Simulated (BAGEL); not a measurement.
# CH3ClOSi (SMILES CO[Si]Cl) at RI-MP2/cc-pVDZ (density fitting with qzvpp-jkfit)

What is the energy change on altering one bond length of CH3ClOSi at RI-MP2/cc-pVDZ (density fitting with qzvpp-jkfit)? 

Program for the calculation: BAGEL 1.2.2.

4 further runs of the same task are left out: 3 that didn't finish, 1 set aside as unsound or not needed. Runs told in other sessions of the task aren't counted.

### 1 The system as given

CH3ClOSi: 7 atoms, total charge 0, spin state singlet. As SMILES, `CO[Si]Cl`. The coordinates come from a PBE0-D4/def2-TZVP relaxation. This is one conformer, not always the lowest.

Bond lengths: C1–O2 1.413 Å, O2–Si3 1.624 Å, Si3–Cl4 2.116 Å, C1–H5 1.092 Å, C1–H6 1.091 Å, C1–H7 1.091 Å. Angles: C1–O2–Si3 136.9°, O2–Si3–Cl4 103.0°, O2–C1–H5 111.2°, O2–C1–H6 108.8°, O2–C1–H7 108.8°, H5–C1–H6 109.6°, H5–C1–H7 109.6°, H6–C1–H7 108.9°.

### 2 A single-point energy at RI-MP2/cc-pVDZ (density fitting with qzvpp-jkfit)

Contents of input.json:

```json
{ "bagel" : [

{
  "title" : "molecule",
  "basis" : "cc-pvdz.json",
  "df_basis" : "qzvpp-jkfit",
  "angstrom" : "true",
  "geometry" : [
    { "atom" : "C", "xyz" : [    0.358500,    0.753000,    0.161900 ] },
    { "atom" : "O", "xyz" : [    0.325300,   -0.536800,    0.737700 ] },
    { "atom" : "Si", "xyz" : [   -0.350800,   -1.972000,    0.392500 ] },
    { "atom" : "Cl", "xyz" : [   -1.396200,   -1.586200,   -1.406400 ] },
    { "atom" : "H", "xyz" : [   -0.214900,    0.786500,   -0.766400 ] },
    { "atom" : "H", "xyz" : [   -0.058000,    1.466900,    0.874700 ] },
    { "atom" : "H", "xyz" : [    1.397200,    1.020600,   -0.039700 ] }
  ]
},
{
  "title" : "hf"
},
{
  "title" : "mp2",
  "ncore" : 12
}

]}
```

The basis set cc-pVDZ is read from a file made from the Basis Set Exchange's data (not shown).

Run with:

```
$ BAGEL_NUM_THREADS=1 BAGEL input.json > input.out
```

The program printed:

```text
* using 1 threads per process

  ===============================================================
  ===============================================================

  *** Geometry ***

  { "atom" : "C", "xyz" : [      0.677467,      1.422964,      0.305947 ] },
  { "atom" : "O", "xyz" : [      0.614728,     -1.014405,      1.394051 ] },
  { "atom" : "Si", "xyz" : [     -0.662916,     -3.726540,      0.741718 ] },
  { "atom" : "Cl", "xyz" : [     -2.638436,     -2.997484,     -2.657711 ] },
  { "atom" : "H", "xyz" : [     -0.406102,      1.486270,     -1.448286 ] },
  { "atom" : "H", "xyz" : [     -0.109604,      2.772039,      1.652943 ] },
  { "atom" : "H", "xyz" : [      2.640325,      1.928654,     -0.075022 ] },

  Number of auxiliary basis functions:      462

  Since a DF basis is specified, we compute 2- and 3-index integrals:
    o Being stored without compression. Storage requirement is 0.023 GB

  Number of basis functions:       79
  Number of electrons      :       48

    * METHOD: MOLECULE                             0.17

  *** RHF ***

  === Nuclear Repulsion ===
   200.7169850308

      * DIIS with orbital gradients will be used.

  === RHF iteration (cc-pvdz.json) ===
      0       -862.79148517          0.01414877           0.05
      1       -862.89573093          0.01181368           0.05
      2       -862.96789932          0.00145566           0.05
      3       -862.96997210          0.00039726           0.05
      4       -862.97017430          0.00012472           0.05
      5       -862.97019579          0.00004062           0.05
      6       -862.97019887          0.00001254           0.05
      7       -862.97019911          0.00000244           0.05
      8       -862.97019912          0.00000067           0.05
      9       -862.97019912          0.00000024           0.05
     10       -862.97019912          0.00000007           0.05
     11       -862.97019912          0.00000002           0.05
     12       -862.97019912          0.00000001           0.05
    * SCF iteration converged.

    * Permanent dipole moment:
           (   -0.354105,    -0.614409,    -0.247086) a.u.

    * METHOD: HF                                   0.76

  *** RHF ***

  === Nuclear Repulsion ===
   200.7169850308

      * DIIS with orbital gradients will be used.

  === RHF iteration (cc-pvdz.json) ===
      0       -862.97019912          0.00000001           0.05
    * SCF iteration converged.

    * Permanent dipole moment:
           (   -0.354105,    -0.614409,    -0.247086) a.u.

  === DF-MP2 calculation ===

    * freezing 12 orbitals
    * 3-index integral transformation done
    * assembly done

      MP2 correlation energy:   -0.5392493549      0.02

      MP2 total energy:       -863.5094484780

    * METHOD: MP2                                  0.13

  ===============================================================
```

Wall time 1.2 s (1 thread of Arm Neoverse V2, shared host); peak memory 0.11 GiB.

### 3 The distorted shape

Contents of mp2.json:

```json
{ "bagel" : [

{
  "title" : "molecule",
  "basis" : "cc-pvdz.json",
  "df_basis" : "qzvpp-jkfit",
  "angstrom" : true,
  "geometry" : [
    { "atom" : "C", "xyz" : [    0.899389,    1.901179,    0.438065 ] },
    { "atom" : "O", "xyz" : [    0.866189,    0.611379,    1.013865 ] },
    { "atom" : "Si", "xyz" : [   -0.350800,   -1.972000,    0.392500 ] },
    { "atom" : "Cl", "xyz" : [   -1.396200,   -1.586200,   -1.406400 ] },
    { "atom" : "H", "xyz" : [    0.325989,    1.934679,   -0.490235 ] },
    { "atom" : "H", "xyz" : [    0.482889,    2.615079,    1.150865 ] },
    { "atom" : "H", "xyz" : [    1.938089,    2.168779,    0.236465 ] }
  ]
},
{
  "title" : "hf",
  "charge" : 0
},
{
  "title" : "mp2",
  "charge" : 0,
  "ncore" : 12
}

]}
```

The basis set cc-pVDZ is read from a file made from the Basis Set Exchange's data (not shown).

Run with:

```
$ BAGEL_NUM_THREADS=1 BAGEL mp2.json > mp2.out
```

The program printed:

```text
* using 1 threads per process

  ===============================================================
  ===============================================================

  *** Geometry ***

  { "atom" : "C", "xyz" : [      1.699599,      3.592708,      0.827823 ] },
  { "atom" : "O", "xyz" : [      1.636860,      1.155339,      1.915927 ] },
  { "atom" : "Si", "xyz" : [     -0.662916,     -3.726540,      0.741718 ] },
  { "atom" : "Cl", "xyz" : [     -2.638436,     -2.997484,     -2.657711 ] },
  { "atom" : "H", "xyz" : [      0.616030,      3.656013,     -0.926410 ] },
  { "atom" : "H", "xyz" : [      0.912528,      4.941783,      2.174820 ] },
  { "atom" : "H", "xyz" : [      3.662457,      4.098398,      0.446854 ] },

  Number of auxiliary basis functions:      462

  Since a DF basis is specified, we compute 2- and 3-index integrals:
    o Being stored without compression. Storage requirement is 0.023 GB

  Number of basis functions:       79
  Number of electrons      :       48

    * METHOD: MOLECULE                             0.16

  *** RHF ***

  === Nuclear Repulsion ===
   165.0280817672

      * DIIS with orbital gradients will be used.

  === RHF iteration (cc-pvdz.json) ===
      0       -862.49583403          0.01718593           0.05
      1       -859.82143836          0.06396783           0.05
      2       -862.76037655          0.00345498           0.05
      3       -862.77512116          0.00131342           0.05
      4       -862.77789991          0.00057178           0.05
      5       -862.77886990          0.00034076           0.05
      6       -862.77934453          0.00021869           0.05
      7       -862.77963789          0.00010070           0.05
      8       -862.77967416          0.00003310           0.05
      9       -862.77967816          0.00002123           0.05
     10       -862.77967905          0.00000583           0.05
     11       -862.77967915          0.00000214           0.05
     12       -862.77967916          0.00000081           0.05
     13       -862.77967916          0.00000032           0.05
     14       -862.77967916          0.00000016           0.05
     15       -862.77967916          0.00000009           0.05
     16       -862.77967916          0.00000006           0.05
     17       -862.77967916          0.00000003           0.05
     18       -862.77967916          0.00000001           0.05
     19       -862.77967916          0.00000001           0.05
    * SCF iteration converged.

    * Permanent dipole moment:
           (    0.976952,     2.240887,     0.419230) a.u.

    * METHOD: HF                                   1.10

  *** RHF ***

  === Nuclear Repulsion ===
   165.0280817672

      * DIIS with orbital gradients will be used.

  === RHF iteration (cc-pvdz.json) ===
      0       -862.77967916          0.00000000           0.05
    * SCF iteration converged.

    * Permanent dipole moment:
           (    0.976952,     2.240887,     0.419230) a.u.

  === DF-MP2 calculation ===

    * freezing 12 orbitals
    * 3-index integral transformation done
    * assembly done

      MP2 correlation energy:   -0.5649719554      0.02

      MP2 total energy:       -863.3446511180

    * METHOD: MP2                                  0.13

  ===============================================================
```

Wall time 1.5 s (1 thread of Arm Neoverse V2, shared host); peak memory 0.11 GiB.

### 4 Summary of results

Level: RI-MP2/cc-pVDZ (density fitting with qzvpp-jkfit), 12 core orbitals frozen.

| quantity | value |
| --- | --- |
| first shape: total energy | -863.50945 Eh |
| first shape: correlation energy (12 core orbitals frozen) | -539.2 mEh |
| distorted shape: total energy | -863.34465 Eh |
| distorted shape: correlation energy (12 core orbitals frozen) | -565.0 mEh |
| energy change with the O2–Si3 bond stretched from 1.624 to 2.922 Å | 4.484 eV |

**Reading.** One bond (distorted shape) is far stretched, which a spin-restricted single reference describes badly; perturbation theory on it can break down and give far too much correlation. With the O2–Si3 bond stretched from 1.624 to 2.922 Å the energy rises by 4.48 eV (103 kcal/mol). The first shape isn't relaxed at this level, so the change isn't measured from a minimum. A restricted reference can't describe the breaking bond well at this length.
